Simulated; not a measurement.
# Nd2C3: one candidate of a structure search

Where does this trial cell of Nd2C3 go when cell and atoms are let free?

Method: DFT PBE, scalar-relativistic, plane waves, PAW; 4f electrons in the core of a trivalent norm-conserving potential.

## 1. Starting point

The structure is cubic, space group Pm-3m (No. 221). Conventional cell: a = 4.745 Å, b = 4.745 Å, c = 4.745 Å, α = 90.00°, β = 90.00°, γ = 90.00°. Around Nd (site symmetry m-3m) lie 6 C at 2.37 Å. Around Nd (site symmetry m-3m) lie 12 C at 3.36 Å. C (site symmetry 4/mmm) is surrounded by 6 Nd at 2.37 to 3.36 Å.

As a file:

```
Nd C
1.0
     4.74507    0.00000    0.00000
     0.00000    4.74507    0.00000
     0.00000    0.00000    4.74507
Nd C
2 3
Direct
  0.00000 0.00000 0.00000
  0.50000 0.50000 0.50000
  0.50000 0.00000 0.00000
  0.00000 0.50000 0.00000
  0.00000 0.00000 0.50000
```

A structure generator made this guess: random cell by space group and Wyckoff sites (Pm-3m, No. 221). Lengths come from tabulated atomic sizes and are only a guess.

## 2. Probe: one point on a coarse mesh

input.yaml

```yaml
crystal:
  lattice:
    - [4.74507185, 0.0, 0.0]
    - [0.0, 4.74507185, 0.0]
    - [0.0, 0.0, 4.74507185]
  atoms:
    - { symbol: Nd, position: [0.0, 0.0, 0.0] }
    - { symbol: Nd, position: [0.5, 0.5, 0.5] }
    - { symbol: C, position: [0.5, 0.0, 0.0] }
    - { symbol: C, position: [0.0, 0.5, 0.0] }
    - { symbol: C, position: [0.0, 0.0, 0.5] }
basis:
  ecutwfc: 660
kpoints:
  mp_grid: { grid: [4, 4, 4] }
hamiltonian:
  xc: pbe
  pseudopotentials:
    kind: paw
    paw: { Nd: "pseudopotentials/pbe/nc/lanthanide_3plus/Nd.nc.paw" }
scf:
  occupations: { method: gaussian, width: 0.1 }
  lower_state_search: "off"
output:
  forces: true
  stress: true
  eigenvalues: true
```

Started as:

```bash
dft run input.yaml --threads 1 --pin off --max-ram 2560MiB --backend cpu --events-out ev --progress --plain --runs-dir out
```

The program printed (excerpt; [...] marks lines left out):

```text
Warning: RAYON_NUM_THREADS=1 ignored (pool sized by the plan → 1); use --threads N
Nd: read from a norm-conserving record beside PAW files; such a site has no one-centre terms, and under a hybrid no exact exchange with its core (scaled_semilocal), whatever hamiltonian.pseudopotentials.frozen_core_exchange says
[...]
Pseudopotentials: kind: paw
Pseudopotential: Nd, nc, valence charge 11, recommended cutoff 653.07327 eV (normal), <dir>
Pseudopotential: C, paw, valence charge 4, recommended cutoff 420 eV (normal), C.paw
Functional definition: PBE
[...]
Crystal: 5 atoms, lattice volume = 106.839 Å³
Basis set: ecut = 660 eV, 4067 PW (Γ), exchange–correlation on 80×80×80 points (8 copies of the dense FFT grid, shifted against one another)
Bands: 22, of which v1, the nominal top of the filled ones, is band 17 counted from 1 (16 counted from 0)
Symmetry: 48 space group operations
Space group: Pm-3m (ITA 221), of the structure as read, at distance tolerance 4.7e-5 Å
k-points: 10 of 64
[...]
SCF iter   1: F=—  HF=-2824.873077 eV  |F-HF|=—  |Δ(HF+E_count)|=         —  Δρ=4.05e-2  dr2=4.69e0  ethr=3.10e-3  ⟨swp⟩=5.4  Hψ=903  notcnv=0
[...]
SCF iter   8: F=-2823.639323 eV  HF=-2823.639323 eV  |F-HF|=2.64e-8  |Δ(HF+E_count)|=   1.66e-6  Δρ=7.02e-6  dr2=6.30e-8  ethr=2.94e-10  ⟨swp⟩=7.8  Hψ=1274  notcnv=0
[...]
SCF converged after 8 iterations
Free energy (F): -2823.639323 eV
[...]
E sigma→0 (E₀):  -2823.618122 eV
Entropy (-TS):   -0.042402 eV (-8.480 meV/atom)
Fermi energy:    7.595225 eV
[...]
--- Forces (eV/Å), atoms counted from 1 ---
  atom   1  Nd    -0.00000000     0.00000000    -0.00000000
  atom   2  Nd     0.00000000     0.00000000     0.00000000
  atom   3  C      0.00000000    -0.00000000     0.00000000
  atom   4  C      0.00000000    -0.00000000     0.00000000
  atom   5  C      0.00000000     0.00000000    -0.00000000
[...]
--- Stress (GPa, compression-positive) ---
       -6.329376       0.000000       0.000000
        0.000000      -6.329376       0.000000
       -0.000000       0.000000      -6.329376
  P = ⅓ Tr σ = -6.3294 GPa (-63.294 kbar)
--- Band table (eV; the first three rows and the last of 10) ---
  k-point 0: bands = ["-31.4436", "-27.9249", "-12.3294", "-12.3294", "-12.3294", "-9.4937", "-9.4937", "-9.4937", "-1.9621", "-1.1596", "-1.1596", "7.0342", "7.0342", "7.0342", "7.8539", "7.8539", "7.8539", "9.1081", "9.1081", "9.3424", "9.3424", "9.3424"]
[...]
```

Wall time 4.2 s (1 thread of Arm Neoverse V1, shared host); peak memory 0.34 GiB.

The probe gives pressure -6.3 GPa, largest force 0.00 eV/Å, gap on this mesh none (metal). A guess like this is first relaxed loosely on the coarse mesh.

## 3. Coarse relaxation

Edit input.yaml of step 2 so:

```diff
@@ -27 +27,6 @@
   eigenvalues: true
+relax:
+  adjacent_minimum: "off"
+  f_tol: 0.04
+  max_steps: 70
+  cell: { stress_tol: 0.4 }
```

Started as:

```bash
dft run input.yaml --threads 1 --pin off --max-ram 2560MiB --backend cpu --events-out ev --progress --plain --runs-dir out
```

The program printed:

```text
Warning: RAYON_NUM_THREADS=1 ignored (pool sized by the plan → 1); use --threads N
Nd: read from a norm-conserving record beside PAW files; such a site has no one-centre terms, and under a hybrid no exact exchange with its core (scaled_semilocal), whatever hamiltonian.pseudopotentials.frozen_core_exchange says
Engine: dft, aarch64-unknown-linux-gnu
[... 4 set-up lines as earlier in the session ...]
  parameter kappa = 0.804
  parameter beta = 0.06672455060314922
  exchange = pbe_x(kappa = kappa, mu = beta*pi^2/3)
  correlation = pbe_c(beta = beta)
Crystal: 5 atoms, lattice volume = 106.839 Å³
Basis set: ecut = 660 eV, 4067 PW (Γ), exchange–correlation on 80×80×80 points (8 copies of the dense FFT grid, shifted against one another)
Bands: 22, of which v1, the nominal top of the filled ones, is band 17 counted from 1 (16 counted from 0)
[... 2 set-up lines as earlier in the session ...]
k-points: 10 of 64
Non-local potential: Nd, projectors of the file, l = 0: 2, l = 1: 2, l = 2: 2, l = 3: 1
Non-local potential: C, projectors of the file, l = 0: 2, l = 1: 2, l = 2: 1
PAW form: soft (Blöchl's): semilocal exchange-correlation on the pseudo side does not see the compensation charge
PAW one-centre angular grid: C, 110 points (default); XC on 64 Gauss nodes
Initial density: superposition of atomic densities (chi_scale 0.1, normalization cell, long waves kept (reshape's long-wave potential 0.00 eV rms))
Initial wavefunctions: pseudopotential atomic-orbital guess
Functional: x = pbe(κ = 0.804, μ = 0.2195149727645171), c = pbe(β = 0.06672455060314922)
SCF iter   1: F=—  HF=-2824.873077 eV  |F-HF|=—  |Δ(HF+E_count)|=         —  Δρ=4.05e-2  dr2=4.69e0  ethr=3.10e-3  ⟨swp⟩=5.4  Hψ=903  notcnv=0
preconditioner: auto → Resta (q_TF=auto, 2.254 Å⁻¹)  ε∞=3.9  [insulator: Δε(μ)=0.157 eV  Ē_g=11.485 eV  σ=0.100 eV  W_gap=0.55  n_scr=18 (ndim 8)  ℏωp=19.7 eV  f_vac=0.000  D(μ)=4.91/eV (n_scr^D=32)  ε∞_Penn≈3.9]
SCF iter   2: F=—  HF=-2823.744657 eV  |F-HF|=—  |Δ(HF+E_count)|=    1.13e0  Δρ=1.45e-2  dr2=5.68e-1  ethr=3.10e-3  ⟨swp⟩=3.0  Hψ=447  notcnv=0  defer=6
preconditioner: auto → Kerker (q_TF=auto, 2.254 Å⁻¹)  [metal: Δε(μ)=0.019 eV  Ē_g=11.270 eV  σ=0.100 eV  W_gap=0.11  n_scr=18 (ndim 8)  ℏωp=19.7 eV  f_vac=0.000  D(μ)=6.54/eV (n_scr^D=80)]
SCF iter   3: F=—  HF=-2823.633658 eV  |F-HF|=—  |Δ(HF+E_count)|=   1.11e-1  Δρ=5.43e-3  dr2=1.88e-2  ethr=1.67e-3  ⟨swp⟩=2.4  Hψ=331  notcnv=0  defer=6
SCF iter   4: F=—  HF=-2823.639829 eV  |F-HF|=—  |Δ(HF+E_count)|=   6.17e-3  Δρ=1.47e-3  dr2=6.37e-3  ethr=5.52e-5  ⟨swp⟩=2.4  Hψ=387  notcnv=0  defer=5
SCF iter   5: F=—  HF=-2823.639563 eV  |F-HF|=—  |Δ(HF+E_count)|=   2.66e-4  Δρ=7.69e-4  dr2=1.22e-3  ethr=1.87e-5  ⟨swp⟩=2.0  Hψ=302  notcnv=0  defer=5
SCF iter   6: F=—  HF=-2823.639325 eV  |F-HF|=—  |Δ(HF+E_count)|=   2.38e-4  Δρ=1.26e-4  dr2=1.73e-5  ethr=3.59e-6  ⟨swp⟩=2.0  Hψ=284  notcnv=0  defer=5
SCF iter   7: F=—  HF=-2823.639321 eV  |F-HF|=—  |Δ(HF+E_count)|=   3.74e-6  Δρ=4.11e-5  dr2=2.24e-6  ethr=5.09e-8  ⟨swp⟩=2.1  Hψ=384  notcnv=0  defer=3
SCF iter   8: F=-2823.639323 eV  HF=-2823.639323 eV  |F-HF|=2.64e-8  |Δ(HF+E_count)|=   1.66e-6  Δρ=7.02e-6  dr2=6.30e-8  ethr=2.94e-10  ⟨swp⟩=7.8  Hψ=1274  notcnv=0
SCF 1 converged in 8 iterations: F = -2823.639323 eV  dr2 = 6.30e-8
relax step   1: F+E_penalty+E_count = -2823.63932294 eV  Δ(F+E_penalty+E_count) = +0.000e0 eV  max|allowed force component| = 4.023e-30 eV/Å  Δτ_max = 0.0000 Å  P = -6.329 GPa  Ω = 106.839 Å³  (8 SCF iters, dr2 threshold 1.00e-7 eV, accepted)
Crystal: 5 atoms, lattice volume = 91.963 Å³
Basis set: ecut = 660 eV, 3575 PW (Γ), exchange–correlation on 80×80×80 points (8 copies of the dense FFT grid, shifted against one another)
Initial density: handed on by an earlier stage of this run
Initial wavefunctions: those handed on with the density
iter 1 solved again at ethr=3.69e-4 eV; its pass at ethr=3.10e-3 eV (dr2=1.25e-1 eV) is discarded
SCF iter   1: F=—  HF=-2823.925274 eV  |F-HF|=—  |Δ(HF+E_count)|=         —  Δρ=1.23e-2  dr2=1.24e-1  ethr=3.69e-4  ⟨swp⟩=1.4  Hψ=1546  notcnv=0
preconditioner: auto → Kerker (q_TF=auto, 2.311 Å⁻¹)  [metal: Δε(μ)=0.065 eV  Ē_g=11.504 eV  σ=0.100 eV  W_gap=0.35  n_scr=18 (ndim 8)  ℏωp=21.2 eV  f_vac=0.000  D(μ)=8.03/eV (n_scr^D=92)]
SCF iter   2: F=—  HF=-2823.902335 eV  |F-HF|=—  |Δ(HF+E_count)|=   2.29e-2  Δρ=5.42e-3  dr2=1.99e-2  ethr=3.65e-4  ⟨swp⟩=2.0  Hψ=291  notcnv=0
SCF iter   3: F=—  HF=-2823.900345 eV  |F-HF|=—  |Δ(HF+E_count)|=   1.99e-3  Δρ=1.21e-3  dr2=1.05e-3  ethr=5.84e-5  ⟨swp⟩=2.0  Hψ=301  notcnv=0
SCF iter   4: F=—  HF=-2823.900668 eV  |F-HF|=—  |Δ(HF+E_count)|=   3.23e-4  Δρ=2.50e-4  dr2=6.74e-5  ethr=3.09e-6  ⟨swp⟩=2.4  Hψ=350  notcnv=0
SCF iter   5: F=—  HF=-2823.900752 eV  |F-HF|=—  |Δ(HF+E_count)|=   8.31e-5  Δρ=6.74e-5  dr2=3.76e-6  ethr=1.98e-7  ⟨swp⟩=2.0  Hψ=331  notcnv=0
SCF iter   6: F=-2823.900755 eV  HF=-2823.900755 eV  |F-HF|=7.49e-8  |Δ(HF+E_count)|=   3.02e-6  Δρ=1.25e-5  dr2=1.38e-7  ethr=1.47e-9  ⟨swp⟩=8.1  Hψ=1193  notcnv=0
SCF 2 converged in 6 iterations: F = -2823.900755 eV  dr2 = 1.38e-7
relax step   2: F+E_penalty+E_count = -2823.90075464 eV  Δ(F+E_penalty+E_count) = -2.614e-1 eV  max|allowed force component| = 2.574e-30 eV/Å  Δτ_max = 0.0000 Å  P = +1.549 GPa  Ω = 91.963 Å³  energy of the carried Pulay correction = +5.271e-4 eV  (6 SCF iters, dr2 threshold 5.00e-7 eV, accepted)
Crystal: 5 atoms, lattice volume = 94.550 Å³
Basis set: ecut = 660 eV, 3743 PW (Γ), exchange–correlation on 80×80×80 points (8 copies of the dense FFT grid, shifted against one another)
iter 1 solved again at ethr=2.11e-5 eV; its pass at ethr=3.10e-3 eV (dr2=7.17e-3 eV) is discarded
SCF iter   1: F=—  HF=-2823.912824 eV  |F-HF|=—  |Δ(HF+E_count)|=         —  Δρ=3.23e-3  dr2=7.66e-3  ethr=2.11e-5  ⟨swp⟩=2.1  Hψ=1411  notcnv=0
preconditioner: auto → Kerker (q_TF=auto, 2.301 Å⁻¹)  [metal: Δε(μ)=0.039 eV  Ē_g=11.482 eV  σ=0.100 eV  W_gap=0.21  n_scr=18 (ndim 8)  ℏωp=20.9 eV  f_vac=0.000  D(μ)=8.31/eV (n_scr^D=92)]
SCF iter   2: F=—  HF=-2823.911386 eV  |F-HF|=—  |Δ(HF+E_count)|=   1.44e-3  Δρ=1.29e-3  dr2=1.10e-3  ethr=2.11e-5  ⟨swp⟩=2.0  Hψ=273  notcnv=0
SCF iter   3: F=—  HF=-2823.911243 eV  |F-HF|=—  |Δ(HF+E_count)|=   1.43e-4  Δρ=2.26e-4  dr2=3.84e-5  ethr=3.23e-6  ⟨swp⟩=2.1  Hψ=312  notcnv=0
SCF iter   4: F=—  HF=-2823.911304 eV  |F-HF|=—  |Δ(HF+E_count)|=   6.02e-5  Δρ=5.83e-5  dr2=4.02e-6  ethr=1.13e-7  ⟨swp⟩=2.5  Hψ=347  notcnv=0
iter 5 did not close the SCF: its close was put off for the readings that it lacked (scf_convergence_deferred on its scf_iter line)
SCF iter   5: F=-2823.911306 eV  HF=-2823.911306 eV  |F-HF|=1.33e-7  |Δ(HF+E_count)|=   2.44e-6  Δρ=1.43e-5  dr2=1.98e-7  ethr=1.18e-8  ⟨swp⟩=2.3  Hψ=397  notcnv=0
SCF iter   6: F=-2823.911306 eV  HF=-2823.911306 eV  |F-HF|=8.74e-9  |Δ(HF+E_count)|=   1.42e-7  Δρ=3.92e-6  dr2=1.56e-8  ethr=5.83e-10  ⟨swp⟩=3.4  Hψ=879  notcnv=0
SCF 3 converged in 6 iterations: F = -2823.911306 eV  dr2 = 1.56e-8
relax step   3: F+E_penalty+E_count = -2823.91130620 eV  Δ(F+E_penalty+E_count) = -1.055e-2 eV  max|allowed force component| = 1.257e-29 eV/Å  Δτ_max = 0.0000 Å  P = -0.188 GPa  Ω = 94.550 Å³  energy of the carried Pulay correction = +4.298e-4 eV  (6 SCF iters, dr2 threshold 5.00e-7 eV, accepted)
Initial wavefunctions: pseudopotential atomic-orbital guess (no wavefunctions were taken with the density)
iter 1 solved again at ethr=1.05e-7 eV; its pass at ethr=3.10e-3 eV (dr2=3.57e-5 eV) is discarded
SCF iter   1: F=—  HF=-2823.910707 eV  |F-HF|=—  |Δ(HF+E_count)|=         —  Δρ=5.91e-5  dr2=1.98e-7  ethr=1.05e-7  ⟨swp⟩=4.0  Hψ=1638  notcnv=0
preconditioner: auto → Kerker (q_TF=auto, 2.301 Å⁻¹)  [metal: Δε(μ)=0.042 eV  Ē_g=11.453 eV  σ=0.100 eV  W_gap=0.23  n_scr=18 (ndim 8)  ℏωp=20.9 eV  f_vac=0.000  D(μ)=8.36/eV (n_scr^D=92)]
SCF iter   2: F=—  HF=-2823.910757 eV  |F-HF|=—  |Δ(HF+E_count)|=   5.00e-5  Δρ=3.10e-5  dr2=5.82e-8  ethr=5.83e-10  ⟨swp⟩=2.7  Hψ=436  notcnv=0
iter 3 did not close the SCF: its close was put off for the readings that it lacked (scf_convergence_deferred on its scf_iter line)
SCF iter   3: F=-2823.910758 eV  HF=-2823.910758 eV  |F-HF|=1.08e-10  |Δ(HF+E_count)|=   6.58e-7  Δρ=1.38e-6  dr2=1.93e-9  ethr=1.71e-10  ⟨swp⟩=2.0  Hψ=395  notcnv=0
iter 4 did not close the SCF: its close was put off for the readings that it lacked (scf_convergence_deferred on its scf_iter line)
SCF iter   4: F=-2823.910758 eV  HF=-2823.910758 eV  |F-HF|=2.36e-10  |Δ(HF+E_count)|=  2.34e-10  Δρ=7.14e-7  dr2=5.09e-10  ethr=5.66e-12  ⟨swp⟩=2.1  Hψ=319  notcnv=0
iter 5 did not close the SCF: its close was put off for the readings that it lacked (scf_convergence_deferred on its scf_iter line)
SCF iter   5: F=-2823.910758 eV  HF=-2823.910758 eV  |F-HF|=2.18e-11  |Δ(HF+E_count)|=  3.23e-10  Δρ=3.12e-7  dr2=5.56e-11  ethr=1.50e-12  ⟨swp⟩=2.2  Hψ=362  notcnv=0
SCF iter   6: F=-2823.910758 eV  HF=-2823.910758 eV  |F-HF|=4.55e-13  |Δ(HF+E_count)|=  4.09e-12  Δρ=4.61e-8  dr2=1.97e-12  ethr=1.00e-12  ⟨swp⟩=2.3  Hψ=652  notcnv=0
SCF 4 converged in 6 iterations: F = -2823.910758 eV  dr2 = 1.97e-12
relax step   4: F+E_penalty+E_count = -2823.91075751 eV  Δ(F+E_penalty+E_count) = +5.487e-4 eV  max|allowed force component| = 3.057e-30 eV/Å  Δτ_max = 0.0000 Å  P = -0.185 GPa  Ω = 94.550 Å³  stress off target by 1.85e-1 GPa  SCF on the basis re-selected at this cell (its energy is not comparable with the rows above)  (6 SCF iters)
basis re-selected at this cell: Δ(F+E_penalty+E_count) = +5.487e-4 eV, ΔP = +0.003 GPa vs the last step (what re-selecting the basis moved, of the pressure what is left beyond the Pulay correction that the steps carried, after the strain that the cell walked since its last selection, with what the two solves' SCF thresholds leave and, on support functions, any second-order correction that the steps lacked; it is no measure of the basis error at this ecutwfc). This SCF's stress stands 1.85e-1 GPa from its target on what of the cell is left free (relax.cell.stress_tol is 4.00e-1 GPa) and its largest allowed force component is 3.06e-30 eV/Å (relax.f_tol is 4.00e-2 eV/Å): within both
SCF converged after 6 iterations
Free energy (F): -2823.910758 eV
Harris-Foulkes:  -2823.910758 eV  (|F-HF|=4.55e-13)
Internal energy: -2823.868967 eV  (E = F + TS)
E sigma→0 (E₀):  -2823.889862 eV
Entropy (-TS):   -0.041790 eV (-8.358 meV/atom)
Fermi energy:    9.164088 eV
--- Per-component energies (eV) ---
  E_band       = -132.286079
  E_kinetic    = 722.862761
  E_local      = -1134.341058  (includes V_loc(G=0)·N_el)
  E_nonlocal   = 189.735761
  E_hartree    = 317.141273
  E_xc         = -646.932579
  E_vxc        = -529.864329  (∫ρ·V_xc dr)
  E_paw        = -293.798284  (= ΣΔE_a)
  E_vpaw       = -14.961787  (= ΣTr[D̂ρ^β])
  E_aug_tail   = 0.000001  (compensation charges beyond the density's cutoff)
  E_ewald      = -1978.536843
  E_smearing   = -0.041790  (= −TS)
  E_closure    = -0.000000  (closes the sum)
  Σ components = -2823.910758   (vs F -2823.910758, Δ=0.00e0)
--- Forces (eV/Å), atoms counted from 1 ---
  atom   1  Nd     0.00000000     0.00000000     0.00000000
  atom   2  Nd     0.00000000     0.00000000     0.00000000
  atom   3  C     -0.00000000     0.00000000     0.00000000
  atom   4  C     -0.00000000     0.00000000    -0.00000000
  atom   5  C     -0.00000000     0.00000000    -0.00000000
  max |Σ_I F_I| component: 5.75e-30 eV/Å
--- Stress (GPa, compression-positive) ---
       -0.184956       0.000000      -0.000000
        0.000000      -0.184956       0.000000
       -0.000000       0.000000      -0.184956
  P = ⅓ Tr σ = -0.1850 GPa (-1.850 kbar)
--- Band table (eV; the first three rows and the last of 10) ---
  k-point 0: bands = ["-29.5659", "-26.4918", "-10.4900", "-10.4900", "-10.4900", "-8.2387", "-8.2387", "-8.2387", "-0.8499", "-0.0745", "-0.0745", "8.4607", "8.4607", "8.4607", "9.1593", "9.1593", "9.1593", "10.6977", "10.6977", "10.8146", "10.8146", "10.8146"]
  k-point 1: bands = ["-29.5647", "-26.4901", "-10.5219", "-10.4819", "-10.4819", "-8.4233", "-8.2379", "-8.2379", "-0.5212", "-0.0242", "0.6240", "7.7446", "8.0619", "8.0619", "8.1404", "8.2856", "8.2856", "9.1328", "11.1278", "11.2089", "11.2089", "11.3413"]
  k-point 2: bands = ["-29.5635", "-26.4883", "-10.5530", "-10.4737", "-10.4737", "-8.5920", "-8.2372", "-8.2372", "-0.3109", "0.0280", "1.7727", "6.7308", "7.5619", "7.5699", "7.6491", "7.6491", "7.8940", "7.8940", "11.2134", "11.2134", "11.7023", "12.2059"]
  k-point 9: bands = ["-29.5595", "-26.4799", "-10.5313", "-10.5313", "-10.5313", "-8.5497", "-8.5497", "-8.5497", "1.9223", "1.9223", "1.9223", "5.9355", "5.9355", "5.9355", "6.5708", "6.5708", "7.3138", "10.4837", "10.4837", "10.4837", "11.9621", "11.9621"]
--- Relaxed structure (3 steps of the walk, 3 accepted, 1 SCFs on fresh bases) ---
  F+E_penalty+E_count = -2823.91075751 eV   max|allowed force component| = 3.057e-30 eV/Å   (the final SCF, on the basis selected at the relaxed cell)
  cell:  # Å, volume = 94.5500 Å³
    - [4.555685896023449, 4.172848212839011e-34, 3.0814879110195774e-33]
    - [4.172848212839011e-34, 4.555685896023449, -2.5679065925163148e-34]
    - [2.567906592516314e-33, -2.5679065925163148e-34, 4.555685896023449]
  atoms:
    - { symbol: Nd, position: [3.7205670180846356e-35, 2.705866922238114e-36, -1.0147000958416005e-36] }
    - { symbol: Nd, position: [0.5, 0.5, 0.5] }
    - { symbol: C, position: [0.5, 8.624950814650131e-36, -1.6911668264302382e-37] }
    - { symbol: C, position: [-4.0588003833639783e-35, 0.5, 1.5220501437589365e-36] }
    - { symbol: C, position: [-2.705866922242773e-35, 3.5514503354452125e-36, 0.5] }
```

Run time: 13 s. Hardware: 1 thread of Arm Neoverse V1, shared host; peak memory 0.35 GiB.

Step by step:

```csv
step,E - E(step 1) (eV/cell),largest force component (eV/Å),pressure (GPa),volume (Å³)
1,0.0000,0.0000,-6.33,106.84
2,-0.2614,0.0000,1.55,91.96
3,-0.2720,0.0000,-0.19,94.55
4,-0.2714,0.0000,-0.18,94.55
```

Step 1 is the start. Step 4 repeats the geometry before it on a plane-wave basis chosen anew for that cell, so its energy need not be comparable with the rows above.

|  | before | after | change |
| --- | --- | --- | --- |
| a (Å) | 4.745 | 4.556 | -4.0 % |
| b (Å) | 4.745 | 4.556 | -4.0 % |
| c (Å) | 4.745 | 4.556 | -4.0 % |
| volume (Å³/atom) | 21.37 | 18.91 | -11.5 % |
| shortest distance (Å) | 2.373 | 2.278 | -4.0 % |
| space group (0.01 Å) | Pm-3m | Pm-3m | same |

Forces and stress were held to the start's 48 operations: a distortion of lower symmetry was not tested.

[end of part 1 of 2]
